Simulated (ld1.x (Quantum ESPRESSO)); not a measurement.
# Hg: generating and testing a PAW potential

Task: generate the file, and judge it by its errors in other configurations, its logarithmic derivatives, its ghosts and its cutoff.

Method: ld1.x (Quantum ESPRESSO) 7.5, PBE, scalar-relativistic.

## Step 1: The design

Typed settings, in words:

```
element                 : mercury (Hg, Z = 80)
type                    : PAW
frozen core             : [Xe] 4f14
valence charge          : 12
reference configuration : 5d10 6s2 6p0
partial waves           : 6s (bound): rcut 2.05, rcutus 2.35 bohr; 6s channel at -0.15 Ry: rcut 2.05, rcutus 2.35 bohr; 6p (bound, empty): rcut 3.45, rcutus 3.80 bohr; 6p channel at 0.7 Ry: rcut 3.45, rcutus 3.80 bohr; 5d (bound): rcut 1.85, rcutus 2.10 bohr; 5d channel at 2.1 Ry: rcut 1.85, rcutus 2.10 bohr
local potential         : all-electron potential smoothed inside 1.60 bohr (lloc = -1)
core correction         : Bessel-smoothed model core, default radius (core density twice the valence density)
augmentation charge     : BESSEL, radius 1.35 bohr
```

The outer shells as boxes (Hund's rule for the drawing; the calculation is spin-unpolarised):

```
[Xe] core
4f [↑↓][↑↓][↑↓][↑↓][↑↓][↑↓][↑↓]
5d [↑↓][↑↓][↑↓][↑↓][↑↓]
6s [↑↓]
6p [  ][  ][  ]
```

The nodes and maxima of the atom's own shells, from an earlier all-electron run, set the scale for the radii.

All-electron outer shells of the reference configuration (PBE, scalar-relativistic, ld1.x):

```json
{"shell": "4f", "level (eV)": "-95.89", "outermost node (bohr)": "–", "outermost maximum (bohr)": "0.37"}
{"shell": "5p", "level (eV)": "-66.52", "outermost node (bohr)": "0.51", "outermost maximum (bohr)": "0.93"}
{"shell": "5d", "level (eV)": "-9.86", "outermost node (bohr)": "0.55", "outermost maximum (bohr)": "1.17"}
{"shell": "6s", "level (eV)": "-6.82", "outermost node (bohr)": "1.08", "outermost maximum (bohr)": "2.21"}
{"shell": "6p", "level (eV)": "-1.05", "outermost node (bohr)": "1.28", "outermost maximum (bohr)": "3.34"}
```

## Step 2: The generation run

Contents of Hg.in:

```
 &input
   title='Hg', zed=80., rel=1, dft='PBE', iswitch=3,
   config='[Xe] 4f14 5d10 6s2 6p0',
   nld=3, rlderiv=4.10, eminld=-3.0, emaxld=5.0, deld=0.02
 /
 &inputp
   pseudotype=3, lpaw=.true., tm=.true., lloc=-1, rcloc=1.60,
   nlcc=.true., new_core_ps=.true.,
   which_augfun='BESSEL', rmatch_augfun=1.35,
   file_pseudopw='Hg.UPF', file_wfcaegen='ae.wfc', file_wfcncgen='nc.wfc', file_beta='beta', file_chi='chi', file_wfcusgen='us.wfc'
 /
6
6S  1  0   2.00   0.00  2.05  2.35  0.0
6S  1  0   0.00  -0.15  2.05  2.35  0.0
6P  2  1   0.00   0.00  3.45  3.80  0.0
6P  2  1   0.00   0.70  3.45  3.80  0.0
5D  3  2  10.00   0.00  1.85  2.10  0.0
5D  3  2   0.00   2.10  1.85  2.10  0.0
 &test
   configts(1)='5d10 6s2 6p0'
 /
```

Launch:

```
$ ld1.x < Hg.in > Hg.out
```

Output in Hg.out (without the banner and most projector matrices):

```text
     Program LD1 v.7.5
     --------------------------- All-electron run ----------------------------

     Hg
     scalar relativistic calculation

     atomic number is 80.00
     dft =PBE   lsd =0 sic =0 latt =0  beta=0.20 tr2=1.0E-14
     Exchange-correlation= PBE
                           (   1   4   3   4   0   0   0)
     mesh =1279 r(mesh) =  98.78773 a.u. xmin = -7.00 dx = 0.01250
     1 Ry =  13.60569312 eV, c = 137.03599908

     n l     nl                  e(Ry)          e(Ha)          e(eV)
     1 0     1S 1( 2.00)     -6114.2189     -3057.1094    -83188.1858
     2 0     2S 1( 2.00)     -1083.6157      -541.8078    -14743.3425
     2 1     2P 1( 6.00)      -934.2430      -467.1215    -12711.0234
     3 0     3S 1( 2.00)      -257.1447      -128.5723     -3498.6314
     3 1     3P 1( 6.00)      -213.9981      -106.9990     -2911.5919
     4 0     4S 1( 2.00)       -56.5392       -28.2696      -769.2548
     4 1     4P 1( 6.00)       -42.3970       -21.1985      -576.8407
     3 2     3D 1(10.00)      -168.6586       -84.3293     -2294.7168
     5 0     5S 1( 2.00)        -8.6862        -4.3431      -118.1816
     5 1     5P 1( 6.00)        -4.8888        -2.4444       -66.5152
     4 2     4D 1(10.00)       -25.6322       -12.8161      -348.7442
     4 3     4F 1(14.00)        -7.0476        -3.5238       -95.8877
     5 2     5D 1(10.00)        -0.7247        -0.3624        -9.8601
     6 0     6S 1( 2.00)        -0.5010        -0.2505        -6.8165
     6 1     6P 1( 0.00)        -0.0769        -0.0384        -1.0459

     final scf error:  8.0E-15 reached in  36 iterations

     Etot =  -39245.432733 Ry,  -19622.716367 Ha, -533961.314250 eV

     Ekin =   44069.436886 Ry,   22034.718443 Ha,  599595.234369 eV
     Encl =  -97785.010459 Ry,  -48892.505229 Ha,-1330432.844334 eV
     Eh   =   15210.777881 Ry,    7605.388940 Ha,  206953.176010 eV
     Exc  =    -740.637041 Ry,    -370.318520 Ha,  -10076.880295 eV

     normalization and overlap integrals

     s(1S/1S) =  1.000000  <r> =   0.0166  <r2> =    0.0004  r(max) =   0.0102
     s(2S/2S) =  1.000000  <r> =   0.0699  <r2> =    0.0058  r(max) =   0.0589
     s(2P/2P) =  1.000000  <r> =   0.0633  <r2> =    0.0049  r(max) =   0.0488
     s(3S/3S) =  1.000000  <r> =   0.1806  <r2> =    0.0373  r(max) =   0.1662
     s(3P/3P) =  1.000000  <r> =   0.1821  <r2> =    0.0385  r(max) =   0.1662
     s(4S/4S) =  1.000000  <r> =   0.3992  <r2> =    0.1798  r(max) =   0.3746
     s(4P/4P) =  1.000000  <r> =   0.4254  <r2> =    0.2057  r(max) =   0.3938
     s(3D/3D) =  1.000000  <r> =   0.1650  <r2> =    0.0319  r(max) =   0.1361
     s(5S/5S) =  1.000000  <r> =   0.9014  <r2> =    0.9114  r(max) =   0.8232
     s(5P/5P) =  1.000000  <r> =   1.0396  <r2> =    1.2223  r(max) =   0.9328
     s(4D/4D) =  1.000000  <r> =   0.4489  <r2> =    0.2327  r(max) =   0.4037
     s(4F/4F) =  1.000000  <r> =   0.4825  <r2> =    0.2810  r(max) =   0.3653
     s(5D/5D) =  1.000000  <r> =   1.4992  <r2> =    2.6878  r(max) =   1.1682
     s(6S/6S) =  1.000000  <r> =   2.6974  <r2> =    8.3850  r(max) =   2.2100
     s(6P/6P) =  1.000000  <r> =   4.5917  <r2> =   25.5296  r(max) =   3.3383

     ------------------------ End of All-electron run ------------------------

     --------------------- Generating PAW atomic setup --------------------

      Generating local potential from pseudized AE potential:
      Matching radius rcloc =   1.6000

      Local pseudo, rcloc= 1.597 Estimated cut-off energy=    10.03 Ry

      Computing core charge for nlcc:

       r > 0.97 : true rho core
      Core charge pseudized with two Bessel functions
      Integrated core pseudo-charge :  19.88
      Wfc-us  6S rcutus= 2.323  Estimated cut-off energy=     8.39 Ry
      Wfc-us  6S rcutus= 2.323  Estimated cut-off energy=     8.94 Ry
      Wfc-us  6P rcutus= 3.830  Estimated cut-off energy=     5.19 Ry
      Wfc-us  6P rcutus= 3.830  Estimated cut-off energy=     8.59 Ry
      Wfc-us  5D rcutus= 2.102  Estimated cut-off energy=    26.78 Ry
      Wfc-us  5D rcutus= 2.102  Estimated cut-off energy=    48.63 Ry

     Required augmentation: BESSEL   radius:    1.350000
     Suggested rho cutoff for augmentation:  53.90 Ry

     Estimated PAW energy = -804.962046 Ryd

     The PAW screened D coefficients
     1.91562     1.59563     0.00000     0.00000     0.00000     0.00000
     1.59563     1.32962     0.00000     0.00000     0.00000     0.00000
     0.00000     0.00000     0.29406     0.39122     0.00000     0.00000
     0.00000     0.00000     0.39122     0.52440     0.00000     0.00000
     0.00000     0.00000     0.00000     0.00000    -0.48244     0.47828
     0.00000     0.00000     0.00000     0.00000     0.47828    -1.30384

     The PAW descreened D coefficients (US)
    -0.40552    -0.33983     0.00000     0.00000     0.00000     0.00000
    -0.33983    -0.28439     0.00000     0.00000     0.00000     0.00000
     0.00000     0.00000    -0.75952    -0.94952     0.00000     0.00000
     0.00000     0.00000    -0.94952    -1.24983     0.00000     0.00000
     0.00000     0.00000     0.00000     0.00000     4.53095    -1.68177
     0.00000     0.00000     0.00000     0.00000    -1.68177   -10.91370

     ------------------- End of pseudopotential generation -------------------

     [... the all-electron block is printed once more ...]


     Computing logarithmic derivative in   4.10310
     Computing logarithmic derivative in   4.10310
     Computing the partial wave expansion
     R is outside the sphere for l=    0 j= 0.00
     R is outside the sphere for l=    0 j= 0.00
     R is outside the sphere for l=    1 j= 0.00
     R is outside the sphere for l=    1 j= 0.00
     R is outside the sphere for l=    2 j= 0.00
     R is outside the sphere for l=    2 j= 0.00

     ---------------------- Testing the pseudopotential ----------------------

     Hg
     scalar relativistic calculation

     atomic number is 80.00   valence charge is 12.00
     dft = SLA  PW   PBX  PBC   lsd =0 sic =0 latt =0  beta=0.20 tr2=1.0E-14
     mesh =1279 r(mesh) =  98.78773 xmin = -7.00 dx = 0.01250

     n l     nl             e AE (Ry)        e PS (Ry)    De AE-PS (Ry)
     3 2     5D   1(10.00)       -0.72470       -0.72471        0.00000
     1 0     6S   1( 2.00)       -0.50100       -0.50100        0.00000
     2 1     6P   1( 0.00)       -0.07687       -0.07687        0.00000

     eps = 7.1E-16  iter =  4

     Etot =  -39245.432733 Ry,  -19622.716367 Ha, -533961.314250 eV
     Etotps =  -804.962059 Ry,    -402.481029 Ha,  -10952.066744 eV

     Ekin =     192.378740 Ry,      96.189370 Ha,    2617.446104 eV
     Encl =    -334.944559 Ry,    -167.472279 Ha,   -4557.152878 eV
     Ehrt =      78.240793 Ry,      39.120396 Ha,    1064.520219 eV
     Ecxc =    -740.637033 Ry,    -370.318517 Ha,  -10076.880190 eV
     (Ecc =     -48.631762 Ry,     -24.315881 Ha,    -661.668833 eV)

     ---------------------- End of pseudopotential test ----------------------
```

Wall time 2.5 s (1 thread of Neoverse-V2, shared host). (Generation and the later configuration tests together.)

Partial waves on a coarse radial grid (AE all-electron, PS pseudo):

```tsv
r (bohr)	6p AE	6p PS
0.190	-0.0237	0.0058
0.380	0.0985	0.0228
0.570	-0.0743	0.0502
0.760	-0.1782	0.0862
0.950	-0.1606	0.1289
1.140	-0.0755	0.1760
1.330	0.0303	0.2251
1.520	0.1326	0.2739
1.710	0.2215	0.3201
1.900	0.2948	0.3621
2.090	0.3529	0.3985
2.280	0.3977	0.4285
2.470	0.4311	0.4519
2.660	0.4551	0.4688
2.850	0.4711	0.4798
3.040	0.4808	0.4858
3.230	0.4853	0.4877
3.420	0.4855	0.4864
3.610	0.4824	0.4826
3.800	0.4767	0.4767
3.990	0.4689	0.4689
4.180	0.4594	0.4594
4.370	0.4487	0.4487
4.560	0.4369	0.4369
4.750	0.4243	0.4243
4.940	0.4111	0.4111
```

(Part 1 of 2 ends here.)
